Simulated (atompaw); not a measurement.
**Tungsten: generating and testing a PAW (atompaw) potential**

Do these settings give a usable potential? It is generated, then checked for scattering, ghosts and hardness.

Method: atompaw 4.2.0.5, PBE, scalar-relativistic.

### Step 1. The design

The settings as typed:

- element: tungsten (W, Z = 74)
- type: PAW
- frozen core: [Kr] 4d10
- valence charge: 28
- reference configuration: 4f14 5s2 5p6 5d4 6s1.75 6p0.25
- partial waves: 5s (bound): rc 1.85 bohr; 6s (bound): rc 1.55 bohr; 5p (bound): rc 2.05 bohr; 6p (bound): rc 2.70 bohr; 5d (bound): rc 2.70 bohr; 5d channel at 0.45 Ry: rc 2.70 bohr; 4f (bound): rc 1.10 bohr; 4f channel at -1.7 Ry: rc 1.10 bohr
- local potential: troulliermartins scheme with l = 4 at -0.5 Ry, radius 2.65 bohr
- core correction: smooth core density matched at 1.85 bohr
- augmentation charge: sinc compensation charge, radius 2.55 bohr; PAW radius 2.70 bohr; waves and projectors: custom polynom2 7 10 vanderbiltortho

### Step 2. Generation

W.input reads:

```
W 74
GGA-PBE scalarrelativistic loggrid 2001 logderivrange -8 5 326
6 6 5 4 0 0
6 0 1.75
6 1 0.25
5 2 4
0 0 0
c
c
c
c
v
v
c
c
c
v
v
c
c
v
v
3
2.70 2.55 2.65 1.85
n
n
y
0.45
n
y
-1.7
n
custom polynom2 7 10 vanderbiltortho sinc
4 -0.5 troulliermartins
1.85
1.55
2.05
2.70
2.70
2.70
1.10
1.10
PWSCFOUT
UPFDX 0.0125d0 UPFXMIN -7.d0 UPFZMESH 74.d0
END
```

Command:

```console
$ atompaw < W.input > W.log
```

The output, the file W (summary file):

```text
 Completed calculations for W (AE)

 Exchange-correlation type: GGA, Perdew-Burke-Ernzerhof

 Radial integration grid is logarithmic 
 r0 =   9.2376146E-05 h =   6.8358348E-03   n =      2001 rmax =   8.0000000E+01

 Scalar relativistic calculation

 AEatom converged in  40 iterations
   nz     =  74.00
   delta  =       1.817591305001E-15

 All Electron Orbital energies:         
  n  l      occupancy      energy
  1  0      2.0000000E+00 -5.1080644E+03
  2  0      2.0000000E+00 -8.8165578E+02
  3  0      2.0000000E+00 -2.0307534E+02
  4  0      2.0000000E+00 -4.1919017E+01
  5  0      2.0000000E+00 -5.8427899E+00
  6  0      1.7500000E+00 -4.4073845E-01
  2  1      6.0000000E+00 -7.7096812E+02
  3  1      6.0000000E+00 -1.7030240E+02
  4  1      6.0000000E+00 -3.1171126E+01
  5  1      6.0000000E+00 -3.2064427E+00
  6  1      2.5000000E-01 -1.1584197E-01
  3  2      1.0000000E+01 -1.3263557E+02
  4  2      1.0000000E+01 -1.7555170E+01
  5  2      4.0000000E+00 -3.5700994E-01
  4  3      1.4000000E+01 -2.4715218E+00

 Total energy
   Total                    :   -32284.94697312685093

 ---
 Completed calculations for W (SC)

 Exchange-correlation type: GGA, Perdew-Burke-Ernzerhof

 Radial integration grid is logarithmic 
 r0 =   9.2376146E-05 h =   6.8358348E-03   n =      2001 rmax =   8.0000000E+01

 Scalar relativistic calculation

 SCatom converged in   4 iterations
   nz     =  74.00
   delta  =       1.037845437130E-15

 Valence Electron Orbital energies:         
  n  l      occupancy      energy
   5  0      2.0000000E+00 -5.8427899E+00
   6  0      1.7500000E+00 -4.4073845E-01
   5  1      6.0000000E+00 -3.2064427E+00
   6  1      2.5000000E-01 -1.1584197E-01
   5  2      4.0000000E+00 -3.5700994E-01
   4  3      1.4000000E+01 -2.4715218E+00

 Total energy
   Total                    :   -32284.94697313231882
   Valence                  :    -1308.87879993870001

 PAW parameters: 
       lmax =            3
         rc =    2.7135440008392733     
        irc =         1506
   rc_shape =    2.5516261370201683     
    rc_vloc =    2.6584608306728525     
    rc_core =    1.8504574978818693     
   Vloc: Norm-conserving Troullier-Martins with l= 4;e=  -5.0000E-01
   Projector type: improved polynomial pseudization + Vanderbilt ortho.
   Sinc^2 compensation charge shape zeroed at   2.5516E+00

 Number of basis functions     8
 No.   n  nodes  l      Energy         Cp coeff         Occ
  1    5    4    0   -0.5842790E+01 -0.9560166E+00  0.2000000E+01
  2    6    5    0   -0.4407384E+00  0.2901148E+02  0.1750000E+01
  3    5    3    1   -0.3206443E+01 -0.1491243E+01  0.6000000E+01
  4    6    4    1   -0.1158420E+00  0.1461715E+02  0.2500000E+00
  5    5    2    2   -0.3570099E+00 -0.4742685E+01  0.4000000E+01
  6  999    3    2    0.4500000E+00 -0.9636403E+00  0.0000000E+00
  7    4    0    3   -0.2471522E+01  0.1557518E+03  0.1400000E+02
  8  999    1    3   -0.1700000E+01  0.7686670E+04  0.0000000E+00

 Eigenvalues of overlap operator (in the basis of projectors):
    1        4.68337602E-01
    2        7.31232489E-01
    3        2.08226879E+00
    4        1.38501609E+01
    5        1.70235705E+01
    6        1.86319905E+02
    7        1.08590200E+03
    8        2.28281186E+09

 Orbital leakage outside PAW augmentation regions
   orb  is_core?  %out_of_sphere
   1 0    T           0.00
   2 0    T           0.00
   3 0    T          -0.00
   4 0    T           0.00
   5 0    F           0.07
   6 0    F          61.34
   2 1    T           0.00
   3 1    T          -0.00
   4 1    T           0.00
   5 1    F           0.61
   6 1    F          89.26
   3 2    T           0.00
   4 2    T           0.00
   5 2    F          20.22
   4 3    F           0.02

 Summary of PAW energies
   Total valence energy     :  -1308.87889254977222
   Smooth energy            :     56.91836913583116
   One center               :  -1365.79726168560342
   Smooth kinetic           :     86.69522810222770
   Vloc energy              :    -18.02273279705296
   Smooth exch-corr         :    -14.02587975627589
   One-center xc            :   -631.30544955929838
```

It took 20 s on 1 thread, shared host.

All-electron and pseudo partial waves u(r) = r·R(r), from the program's wave files:

| r (bohr) | 6s AE | 6s PS | 5d AE | 5d PS |
| --- | --- | --- | --- | --- |
| 0.104 | -0.0584 | -0.1049 | 0.2128 | 0.0001 |
| 0.208 | -0.0422 | -0.2022 | 0.0108 | 0.0005 |
| 0.312 | 0.1676 | -0.2848 | -0.2668 | 0.0019 |
| 0.415 | 0.1520 | -0.3468 | -0.3208 | 0.0044 |
| 0.519 | -0.0029 | -0.3853 | -0.2045 | 0.0087 |
| 0.623 | -0.1632 | -0.3978 | -0.0178 | 0.0153 |
| 0.727 | -0.2666 | -0.3841 | 0.1755 | 0.0246 |
| 0.831 | -0.3019 | -0.3458 | 0.3458 | 0.0373 |
| 0.935 | -0.2799 | -0.2862 | 0.4830 | 0.0539 |
| 1.038 | -0.2182 | -0.2104 | 0.5856 | 0.0747 |
| 1.142 | -0.1316 | -0.1221 | 0.6587 | 0.1006 |
| 1.246 | -0.0330 | -0.0271 | 0.7063 | 0.1318 |
| 1.350 | 0.0681 | 0.0702 | 0.7333 | 0.1682 |
| 1.454 | 0.1655 | 0.1658 | 0.7441 | 0.2099 |
| 1.558 | 0.2555 | 0.2555 | 0.7428 | 0.2561 |
| 1.662 | 0.3359 | 0.3359 | 0.7324 | 0.3057 |
| 1.765 | 0.4052 | 0.4052 | 0.7158 | 0.3565 |
| 1.869 | 0.4646 | 0.4646 | 0.6944 | 0.4070 |
| 1.973 | 0.5138 | 0.5138 | 0.6700 | 0.4537 |
| 2.077 | 0.5535 | 0.5535 | 0.6437 | 0.4934 |
| 2.181 | 0.5844 | 0.5844 | 0.6163 | 0.5224 |
| 2.285 | 0.6075 | 0.6075 | 0.5885 | 0.5383 |
| 2.388 | 0.6235 | 0.6235 | 0.5609 | 0.5396 |
| 2.492 | 0.6336 | 0.6336 | 0.5334 | 0.5276 |
| 2.596 | 0.6382 | 0.6382 | 0.5065 | 0.5059 |
| 2.700 | 0.6382 | 0.6382 | 0.4804 | 0.4804 |

### Step 3. Logarithmic derivatives

Taken from the files of the generation run. The phase is arctan(r·u′/u) with u = r·R, unwrapped, with energies in Ry. A pole is an energy at which the radial function vanishes at the test radius. The pseudo phase is shifted by a multiple of π to meet the all-electron one at the reference energy. Levels narrower than the energy grid can be missing from the poles. The last column is the largest difference on the grid between −1 and +1 Ry.

| channel | radius (bohr) | reference (Ry) | poles AE | poles PS | window around the reference with phases within 0.05 rad (Ry) | largest difference near zero (rad) |
| --- | --- | --- | --- | --- | --- | --- |
| s | 2.71 | -0.44 | -5.82, 1.81 | -5.82, 1.77 | below 3.9 | 0.002 |
| p | 2.71 | -0.12 | -3.14, 3.40 | -3.14, 3.30 | the whole range | 0.005 |
| d | 2.71 | -0.36 | 0.17 | 0.17 | below 2.2 | 0.001 |
| f | 2.71 | -2.47 | -2.46, 3.55 | -2.46, 3.90 | below 1.4 | 0.007 |

Phases (rad) along the scan:

```csv
E (Ry),f AE,f PS,p AE,p PS
-8.00,1.446,1.446,1.433,1.433
-7.52,1.443,1.443,1.428,1.428
-7.04,1.439,1.439,1.423,1.422
-6.56,1.435,1.435,1.416,1.416
-6.08,1.430,1.430,1.409,1.409
-5.60,1.425,1.425,1.400,1.400
-5.12,1.419,1.419,1.389,1.389
-4.64,1.413,1.413,1.375,1.375
-4.16,1.405,1.405,1.354,1.353
-3.68,1.397,1.397,1.306,1.306
-3.20,1.386,1.386,-1.386,-1.386
-2.72,1.372,1.372,-1.755,-1.755
-2.24,-1.775,-1.775,-1.804,-1.804
-1.76,-1.796,-1.796,-1.847,-1.848
-1.28,-1.819,-1.819,-1.903,-1.904
-0.80,-1.850,-1.850,-1.990,-1.990
-0.32,-1.895,-1.895,-2.150,-2.150
0.16,-1.965,-1.964,-2.533,-2.533
0.64,-2.094,-2.091,-3.447,-3.451
1.12,-2.402,-2.385,-4.160,-4.166
1.60,-3.303,-3.221,-4.431,-4.436
2.08,-4.186,-4.122,-4.558,-4.563
2.56,-4.491,-4.448,-4.631,-4.637
3.04,-4.626,-4.588,-4.682,-4.689
3.52,-4.708,-4.668,-4.722,-4.731
4.00,-4.773,-4.723,-4.757,-4.768
4.48,-4.836,-4.768,-4.790,-4.805
4.96,-4.915,-4.809,-4.826,-4.849
```

### Step 4. Cutoff and ghost test in a Bessel basis

This step uses the generator's waves and projectors in a separate script. Basis: spherical Bessel functions vanishing at 20 bohr, q² up to the cutoff; potential fixed at the reference.

Even at 400 Ry an occupied level stays 793 mRy from its reference, so no cutoffs are read. The ghost test is not conclusive.

### Step 5. Summary of results

```
                                                quantity                                              value
                                                 cutoffs                                     not determined
                                            bound ghosts                                     not determined
largest phase difference near zero energy, channels read                                          0.007 rad
         lowest eigenvalue of the overlap (Bessel basis)                                          0.513 (s)
        share of valence orbitals outside the PAW sphere  5s 0 %, 6s 61 %, 5p 1 %, 6p 89 %, 5d 20 %, 4f 0 %
                                                UPF file                                            written
```

What this shows: Even at 400 Ry an occupied level stays 793 mRy from its reference, so no cutoffs are read. Ghosts could not be judged. Near zero energy the phases of the channels with partial waves agree within 0.007 rad.
